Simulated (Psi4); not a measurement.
# GeH3F (fluorogermane) at r2SCAN/aug-cc-pVDZ

Aim: the vertical singlet–triplet gap of GeH3F (fluorogermane) at r2SCAN/aug-cc-pVDZ, from 2 runs. 

Program for the calculation: Psi4 1.11.

5 further runs of the same task are left out: 4 that didn't finish, 1 set aside as unsound or not needed.

## (1) The molecule

GeH3F: 5 atoms, total charge 0, spin state singlet. SMILES: `[F][GeH3]`. The coordinates come from a PBE0-D4/def2-TZVP relaxation.

Bond lengths: F1–Ge2 1.742 Å, Ge2–H3 1.533 Å, Ge2–H4 1.533 Å, Ge2–H5 1.533 Å. Angles: F1–Ge2–H3 106.2°, F1–Ge2–H4 106.2°, F1–Ge2–H5 106.3°, H3–Ge2–H4 112.5°, H3–Ge2–H5 112.5°, H4–Ge2–H5 112.5°.

## (2) Energy and gradient at r2SCAN/aug-cc-pVDZ

Contents of job.in:

```
memory 1.6 GB

molecule {
  0 1
  F     -1.046500     0.474300     1.162200
  Ge     0.068200    -0.041600    -0.072800
  H      1.331000    -0.512000     0.658600
  H     -0.627800    -1.178000    -0.831200
  H      0.325100     1.183600    -0.958100
  symmetry c1
  no_reorient
  no_com
}

set {
  basis aug-cc-pVDZ
  reference rks
  puream true
  e_convergence 1e-09
  d_convergence 1e-08
  scf_type pk
  dft_radial_points 99
  dft_spherical_points 590
}

e, wfn = gradient('r2scan', return_wfn=True)
oeprop(wfn, 'MAYER_INDICES', 'WIBERG_LOWDIN_INDICES', 'DIPOLE')
```

Launch:

```bash
$ psi4 -i job.in -o job.out -n 1
```

job.out:

```text
[...]
  Running in c1 symmetry.
[...]
  Nuclear repulsion =  126.699029936138061
[...]
  Multiplicity = 1
[...]
  Nalpha       = 22
  Nbeta        = 22
[...]
    Number of basis functions: 86
[...]
   @RKS iter   1: -2177.86014410542248   -2.69299e+00   1.46409e-02 DIIS/ADIIS
[...]
   @RKS iter  10: -2178.59384401985426   -3.18323e-12   6.31010e-09 DIIS
[...]
    Orbital Energies [Eh]
    ---------------------
    Doubly Occupied:
       1A   -398.237768     2A    -49.673881     3A    -44.165332
       4A    -44.164493     5A    -44.164492     6A    -24.480476
       7A     -6.218101     8A     -4.371310     9A     -4.366732
      10A     -4.366732    11A     -1.195127    12A     -1.176174
      13A     -1.176173    14A     -1.173020    15A     -1.173020
      16A     -1.093181    17A     -0.543619    18A     -0.394686
      19A     -0.379649    20A     -0.379640    21A     -0.314651
      22A     -0.314629
[...]
  @RKS Final Energy: -2178.59384401985426
   => Energetics <=
    Nuclear Repulsion Energy =            126.6990299361380607
    One-Electron Energy =               -3287.2684830105436049
    Two-Electron Energy =                1072.5135383971230567
    DFT Exchange-Correlation Energy =     -90.5379293425721272
    Empirical Dispersion Energy =           0.0000000000000000
    VV10 Nonlocal Energy =                  0.0000000000000000
    Total Energy =                      -2178.5938440198542594
[...]
  -Total Gradient:
     Atom            X                  Y                   Z
    ------   -----------------  -----------------  -----------------
       1        0.007729810212    -0.003584229021    -0.008556818335
       2       -0.007974858743     0.003721842064     0.008830396811
       3        0.000146400852    -0.000073931517    -0.000136426604
       4        0.000119939905    -0.000092150536    -0.000155122595
       5        0.000142942746    -0.000045687598    -0.000161855730
[...]
 Multipole Moments:
 ------------------------------------------------------------------------------------
     Multipole            Electronic (a.u.)      Nuclear  (a.u.)        Total (a.u.)
 ------------------------------------------------------------------------------------
 L = 1.  Multiply by 2.5417464519 to convert [e a0] to [Debye]
 Dipole X            :         12.2695288          -11.7310418            0.5384870
 Dipole Y            :         -4.8431636            4.5941132           -0.2490505
 Dipole Z            :        -13.8238491           13.2271380           -0.5967111
 Magnitude           :                                                    0.8414621
[...]
```

Wall time 32 s (1 thread of Intel Xeon 6975P-C (Granite Rapids), shared host); peak memory 1.1 GiB.

## (3) The triplet: the energy at U-r2SCAN/aug-cc-pVDZ

Contents of calc.py:

```python
import psi4

psi4.set_memory(1600000000)
psi4.set_num_threads(1)
psi4.set_output_file('psi4.out', False)

molecule = psi4.geometry("""
0 3
F
Ge 1 1.741819
H 2 1.53326 1 106.24363
H 2 1.533294 3 112.48351 1 -115.84289
H 2 1.533254 3 112.49439 4 -128.29267
symmetry c1
no_reorient
no_com
""")

psi4.set_options({
    'reference': 'uks',
    'puream': True,
    'e_convergence': 1e-09,
    'd_convergence': 1e-08,
    'scf_type': 'pk',
    'dft_radial_points': 99,
    'dft_spherical_points': 590,
    'maxiter': 200,
})

result, w = psi4.energy("r2scan/aug-cc-pVDZ", return_wfn=True)
psi4.oeprop(w, "MULLIKEN_CHARGES", "LOWDIN_CHARGES", "WIBERG_LOWDIN_INDICES")
print('E =', round(result, 9))
```

Launch:

```bash
$ python calc.py
```

psi4.out, cut to the lines that bear on the results:

```text
[...]
  Running in c1 symmetry.
[...]
  Nuclear repulsion =  126.699041272577276
[...]
  Multiplicity = 3
[...]
  Nalpha       = 23
  Nbeta        = 21
[...]
    Number of basis functions: 86
[...]
   @UKS iter   1: -2177.45522902270022   -2.28808e+00   1.53878e-02 DIIS/ADIIS
[...]
   @UKS iter  24: -2178.33544774378151   -2.50111e-11   3.62696e-09 DIIS
[...]
   @S^2 Observed:                2.006299934E+00
[...]
  @UKS Final Energy: -2178.33544774378151
   => Energetics <=
    Nuclear Repulsion Energy =            126.6990412725772757
    One-Electron Energy =               -3285.7468019229563652
    Two-Electron Energy =                1071.1244612202285680
    DFT Exchange-Correlation Energy =     -90.4121483136311497
    Empirical Dispersion Energy =           0.0000000000000000
    VV10 Nonlocal Energy =                  0.0000000000000000
    Total Energy =                      -2178.3354477437815149
[...]
 Multipole Moments:
 ------------------------------------------------------------------------------------
     Multipole            Electronic (a.u.)      Nuclear  (a.u.)        Total (a.u.)
 ------------------------------------------------------------------------------------
 L = 1.  Multiply by 2.5417464519 to convert [e a0] to [Debye]
 Dipole X            :         -0.2034565            0.0003718           -0.2030847
 Dipole Y            :          0.1172579           -0.0003010            0.1169569
 Dipole Z            :         -0.1493320            0.3625582            0.2132262
 Magnitude           :                                                    0.3168402
[...]
  Mulliken Charges: (a.u.)
   Center  Symbol    Alpha    Beta     Spin     Total
       1     F     4.72020  4.54536  0.17484 -0.26555
       2    GE    16.86724 15.58338  1.28385 -0.45062
       3     H     0.41995  0.36210  0.05785  0.21795
       4     H     0.41975  0.36239  0.05735  0.21786
       5     H     0.57287  0.14676  0.42610  0.28037
   Total alpha = 23.00000, Total beta = 21.00000, Total charge =  0.00000
  Lowdin Charges: (a.u.)
   Center  Symbol    Alpha    Beta     Spin     Total
       1     F     4.85415  4.43113  0.42301 -0.28528
[...]
```

The script printed:

```text
E = -2178.335447744
```

Wall time 53 s (1 thread of Intel Xeon 6975P-C (Granite Rapids), shared host); peak memory 1.1 GiB.

## (4) Outcome

At r2SCAN/aug-cc-pVDZ:

```
                                        quantity           value
                           singlet: total energy  -2178.59384 Eh
                          singlet: dipole moment          2.14 D
                            singlet: HOMO energy        -8.56 eV
                            singlet: LUMO energy        -0.86 eV
                          singlet: HOMO–LUMO gap         7.70 eV
               singlet: largest force on an atom      0.641 eV/Å
                           triplet: total energy  -2178.33545 Eh
                          triplet: dipole moment          0.81 D
     triplet: HOMO energy (highest over α and β)        -2.43 eV
                                   triplet: ⟨S²⟩           2.006
vertical energy of the triplet above the singlet        7.031 eV
```

What this shows: At this shape the triplet lies 7.03 eV (162 kcal/mol) above the singlet. The largest force (singlet) is 0.64 eV/Å: the shape isn't a stationary point for this species at this level. Mulliken charges (triplet) run from -0.45 on Ge2 to +0.28 on H5; in a basis this large or diffuse they mean little.
